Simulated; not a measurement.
# Si on a two-dimensional sheet of Ge of the honeycomb type: a line through an energy map, part 4 of 4

Aim: follow the energy of Si on a two-dimensional sheet of Ge of the honeycomb type (2 atoms of substrate and one adsorbate in a 1 × 1 cell) along one coordinate, position of Si3 along the second surface vector, from above Ge1, with the other held at position of Si3 along the first surface vector, from above Ge1 = 0.000.

DFT PBE+D3(BJ), scalar-relativistic, plane waves, PAW.

### 7 Point (0/9, 8/9) of the map's two axes

input.yaml reads:

```yaml
crystal:
  lattice:
    - [4.0226895335, 0.0, 0.0]
    - [-2.0113447668, 3.4837513276, 0.0]
    - [0.0, 0.0, 17.7842610211]
  atoms:
    - { symbol: Ge, position: [0.3333333333, 0.6666666667, 0.2633936274] }
    - { symbol: Ge, position: [0.6666666667, 0.3333333333, 0.2249179764] }
    - { symbol: Si, position: [0.3333333333, 1.5555555556, 0.4377050591], spin: 2.0 }
basis:
  ecutwfc: 420
kpoints:
  mp_grid: { grid: [9, 9, 1] }
hamiltonian:
  xc: pbe
  pseudopotentials: { kind: paw, paw: { folder: soft_1 } }
  dispersion: d3bj
scf:
  occupations: { method: gaussian, width: 0.1 }
output:
  forces: true
  eigenvalues: true
  populations: true
  write_density: true
  write_potential: true
  elf: true
  volumetric_format: npy
magnetization:
  spin_polarized: true
efield:
  axis: 3
  dipole_correction: true
  ramp_width: 0.04
```

Started as:

```sh
$ dft run input.yaml --threads 1 --pin off --max-ram 3072MiB --backend cpu --events-out ev --progress --plain --runs-dir out
```

Log, cut to the lines that bear on the results:

```text
Warning: RAYON_NUM_THREADS=1 ignored (pool sized by the plan → 1); use --threads N
[...]
Pseudopotentials: kind: paw
Pseudopotential: Ge, paw, valence charge 14, recommended cutoff 420 eV (normal), <dir>
Pseudopotential: Si, paw, valence charge 4, recommended cutoff 420 eV (normal), <dir>
Functional definition: PBE
[...]
Crystal: 3 atoms, lattice volume = 249.230 Å³
Basis set: ecut = 420 eV, 4895 PW (Γ), exchange–correlation on 54×54×240 points (8 copies of the dense FFT grid, shifted against one another)
Bands: 21, of which v1, the nominal top of the filled ones, is band 16 counted from 1 (15 counted from 0)
[...]
WARN: The output density's exchange-correlation potential varies sharply where the density is thin. Do not read a vacuum level from v_tot or v_xc, or from such a field of the output density. On a cell that repeats whose density bears no net charge and no dipole along the vacuum's axis use [...]
Work function:   Φ+ = 4.4637 eV   Φ− = 4.1958 eV
Levels:          The Fermi level and band energies are counted from a zero that moves with the ramp; work functions are not
[...]
--- Forces (eV/Å), atoms counted from 1 ---
  atom   1  Ge     0.09799374    -0.19712745     1.19369000
  atom   2  Ge    -0.04937542     0.07918774     0.00096470
  atom   3  Si    -0.04861860     0.11793998    -1.19465338
[...]
--- Band table (eV; the first three rows and the last of 82) ---
[... band rows left out ...]
[...]
--- Löwdin populations: 3 sites ---
  site symbol       q [e]    m [muB]
     0     Ge     13.9973    -0.0077
     1     Ge     13.9344     0.1663
     2     Si      3.9853     0.2806
  spilling = 0.002594 (of n_electrons = 32.000000)
```

Run time: 40 s. Hardware: 1 thread of AMD EPYC 9R45 (Zen 5), shared host; peak memory 0.65 GiB.

Read from this run: work function 4.46 eV (top face), 4.20 eV (bottom face); dipole along +c -0.021 e·Å per cell.

### 8 Results

This closing draws on all 4 parts.

```
position of Si3 along the second surface vector, from above Ge1  step  energy (meV)  slope (meV per unit fraction)  magnetic moment (μB per cell)  work function of the top face (eV)  dipole moment (e·Å)
                                                          0.000     3             0                              0                           0.51                                4.50               −0.022
                                                          0.111     –            28                            509                           0.44                                4.46               −0.021
                                                          0.222     4           103                            807                           0.00                                4.36               −0.014
                                                          0.333     –           196                            806                           0.00                                4.29               −0.007
                                                          0.444     5           266                            363                           0.00                                4.25               −0.003
                                                          0.556     –           266                           −363                           0.00                                4.25               −0.003
                                                          0.667     6           196                           −806                           0.00                                4.29               −0.007
                                                          0.778     –           103                           −807                           0.00                                4.36               −0.014
                                                          0.889     7            28                           −509                           0.44                                4.46               −0.021
```

Energies count from the lowest point of the line. Rows without a step come from runs not printed here or follow by symmetry. Slopes come from the forces (and the stress, where the cell changes), not from differences of energies.

**Reading.** The lowest point of the line is at 0.000. The highest point computed, at 0.444, lies 266 meV above the lowest. This is one cut through a surface in two coordinates; it holds the lowest point sampled, which need not be a minimum. The host is rigid and the atom is kept to this plane, so wells and barriers of the map are not those of diffusion.
